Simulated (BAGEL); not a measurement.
# SiSeF3 (SMILES F[Si](F)(F)[Se]): UHF/def2-SVP (density fitting with qzvpp-jkfit)

What is the vertical ionisation energy of SiSeF3 at UHF/def2-SVP (density fitting with qzvpp-jkfit)? 

The calculation is run with BAGEL 1.2.2.

## (1) The system as given

The species is SiSeF3 (5 atoms), meant as a doublet with charge 0. As SMILES, `F[Si](F)(F)[Se]`. The coordinates come from a PBE0-D4/def2-TZVP relaxation.

Bond lengths: F1–Si2 1.573 Å, Si2–F3 1.574 Å, Si2–F4 1.573 Å, Si2–Se5 2.236 Å. Angles: F1–Si2–F3 108.5°, F1–Si2–F4 106.2°, F1–Si2–Se5 112.7°, F3–Si2–F4 108.5°, F3–Si2–Se5 108.1°, F4–Si2–Se5 112.6°.

## (2) A single-point energy at UHF/def2-SVP (density fitting with qzvpp-jkfit)

Input file job.json:

```json
{ "bagel" : [

{
  "title" : "molecule",
  "basis" : "svp",
  "df_basis" : "qzvpp-jkfit",
  "angstrom" : true,
  "geometry" : [
    { "atom" : "F", "xyz" : [    0.019100,    0.030200,    1.613100 ] },
    { "atom" : "Si", "xyz" : [    0.076200,   -0.080300,    0.044800 ] },
    { "atom" : "F", "xyz" : [   -0.439500,   -1.506900,   -0.373500 ] },
    { "atom" : "F", "xyz" : [    1.594500,    0.038500,   -0.349900 ] },
    { "atom" : "Se", "xyz" : [   -1.200400,    1.445000,   -0.975800 ] }
  ]
},
{ "title" : "uhf", "nopen" : 1 },
{ "title" : "print", "file" : "orbitals.molden", "orbitals" : true }

]}
```

Command:

```
$ BAGEL_NUM_THREADS=1 BAGEL job.json > job.out
```

Log:

```text
* using 1 threads per process

  ===============================================================
  ===============================================================

  *** Geometry ***

  { "atom" : "F", "xyz" : [      0.036094,      0.057070,      3.048317 ] },
  { "atom" : "Si", "xyz" : [      0.143997,     -0.151745,      0.084660 ] },
  { "atom" : "F", "xyz" : [     -0.830535,     -2.847628,     -0.705813 ] },
  { "atom" : "F", "xyz" : [      3.013168,      0.072754,     -0.661215 ] },
  { "atom" : "Se", "xyz" : [     -2.268427,      2.730654,     -1.843995 ] },

  Number of auxiliary basis functions:      625

  Since a DF basis is specified, we compute 2- and 3-index integrals:
    o Being stored without compression. Storage requirement is 0.042 GB

  Number of basis functions:       92
  Number of electrons      :       75

    * METHOD: MOLECULE                             0.33

  *** Open-shell HF ***

  === Nuclear Repulsion ===
   443.9863596213

      * DIIS with orbital gradients will be used.

  === UHF iteration (svp) ===
      0      -2986.39243251          0.04039715           0.28
      1      -2986.56743026          0.02570023           0.28
      2      -2986.63081221          0.01542050           0.28
      3      -2986.66735443          0.00042753           0.27
      4      -2986.66745848          0.00009478           0.28
      5      -2986.66746487          0.00002540           0.28
      6      -2986.66746614          0.00000942           0.28
      7      -2986.66746635          0.00000468           0.28
      8      -2986.66746640          0.00000216           0.28
      9      -2986.66746642          0.00000143           0.28
     10      -2986.66746643          0.00000084           0.28
     11      -2986.66746643          0.00000030           0.28
     12      -2986.66746643          0.00000011           0.28
     13      -2986.66746643          0.00000005           0.28
     14      -2986.66746643          0.00000003           0.28
     15      -2986.66746643          0.00000002           0.28
     16      -2986.66746643          0.00000002           0.28
     17      -2986.66746643          0.00000002           0.28
     18      -2986.66746643          0.00000002           0.28
     19      -2986.66746643          0.00000002           0.28
     20      -2986.66746643          0.00000002           0.28
     21      -2986.66746643          0.00000002           0.28
     22      -2986.66746643          0.00000002           0.28
     23      -2986.66746643          0.00000001           0.28
     24      -2986.66746643          0.00000001           0.28
    * SCF iteration converged.

    * S^2 (UHF) is 0.7578

    * Permanent dipole moment:
           (    0.279458,    -0.375940,     0.223452) a.u.

    * METHOD: UHF                                  7.21

    * METHOD: PRINT                                0.01

  ===============================================================
```

Run time: 7.8 s. Hardware: 1 thread of Arm Neoverse V2, shared host; peak memory 0.18 GiB.

## (3) The singlet cation

Input file calc.json:

```json
{ "bagel" : [

{
  "title" : "molecule",
  "basis" : "svp",
  "df_basis" : "qzvpp-jkfit",
  "angstrom" : "true",
  "geometry" : [
    { "atom" : "F", "xyz" : [    0.019100,    0.030200,    1.613100 ] },
    { "atom" : "Si", "xyz" : [    0.076200,   -0.080300,    0.044800 ] },
    { "atom" : "F", "xyz" : [   -0.439500,   -1.506900,   -0.373500 ] },
    { "atom" : "F", "xyz" : [    1.594500,    0.038500,   -0.349900 ] },
    { "atom" : "Se", "xyz" : [   -1.200400,    1.445000,   -0.975800 ] }
  ]
},
{ "title" : "hf", "charge" : 1 },
{ "title" : "print", "file" : "orbitals.molden", "orbitals" : "true" }

]}
```

Command:

```
$ BAGEL_NUM_THREADS=1 BAGEL calc.json > calc.out
```

Log:

```text
* using 1 threads per process

  ===============================================================
  ===============================================================

  *** Geometry ***

  { "atom" : "F", "xyz" : [      0.036094,      0.057070,      3.048317 ] },
  { "atom" : "Si", "xyz" : [      0.143997,     -0.151745,      0.084660 ] },
  { "atom" : "F", "xyz" : [     -0.830535,     -2.847628,     -0.705813 ] },
  { "atom" : "F", "xyz" : [      3.013168,      0.072754,     -0.661215 ] },
  { "atom" : "Se", "xyz" : [     -2.268427,      2.730654,     -1.843995 ] },

  Number of auxiliary basis functions:      625

  Since a DF basis is specified, we compute 2- and 3-index integrals:
    o Being stored without compression. Storage requirement is 0.042 GB

  Number of basis functions:       92
  Number of electrons      :       75

    * METHOD: MOLECULE                             0.33

  *** RHF ***

  === Nuclear Repulsion ===
   443.9863596213

      * DIIS with orbital gradients will be used.

  === RHF iteration (svp) ===
      0      -2985.90192579          0.02181537           0.14
      1      -2986.11301307          0.01452988           0.13
      2      -2986.23742158          0.00085191           0.13
      3      -2986.23839279          0.00020804           0.13
      4      -2986.23844197          0.00007700           0.13
      5      -2986.23844858          0.00002358           0.13
      6      -2986.23844942          0.00000866           0.13
      7      -2986.23844953          0.00000330           0.14
      8      -2986.23844956          0.00000174           0.13
      9      -2986.23844957          0.00000121           0.14
     10      -2986.23844958          0.00000069           0.13
     11      -2986.23844958          0.00000024           0.14
     12      -2986.23844958          0.00000011           0.14
     13      -2986.23844958          0.00000004           0.13
     14      -2986.23844958          0.00000002           0.13
     15      -2986.23844958          0.00000001           0.13
     16      -2986.23844958          0.00000001           0.13
    * SCF iteration converged.

    * Permanent dipole moment:
           (    1.322422,    -1.629618,     1.057311) a.u.

    * METHOD: HF                                   2.55

    * METHOD: PRINT                                0.01

  ===============================================================
```

Run time: 3.3 s. Hardware: 1 thread of Arm Neoverse V2, shared host; peak memory 0.18 GiB.

## (4) What came out

At UHF/def2-SVP (density fitting with qzvpp-jkfit):

```
                                          quantity           value
                      doublet SiSeF3: total energy  -2986.66747 Eh
                     doublet SiSeF3: dipole moment          1.32 D
                              doublet SiSeF3: ⟨S²⟩           0.758
                      singlet cation: total energy  -2986.23845 Eh
                       singlet cation: HOMO energy       -19.15 eV
                       singlet cation: LUMO energy       -10.75 eV
                     singlet cation: HOMO–LUMO gap         8.40 eV
vertical ionisation energy (to the singlet cation)       11.674 eV
```

Removing an electron at fixed nuclei costs 11.67 eV (269 kcal/mol). Only the singlet of the ionised species was computed; a triplet could lie lower.
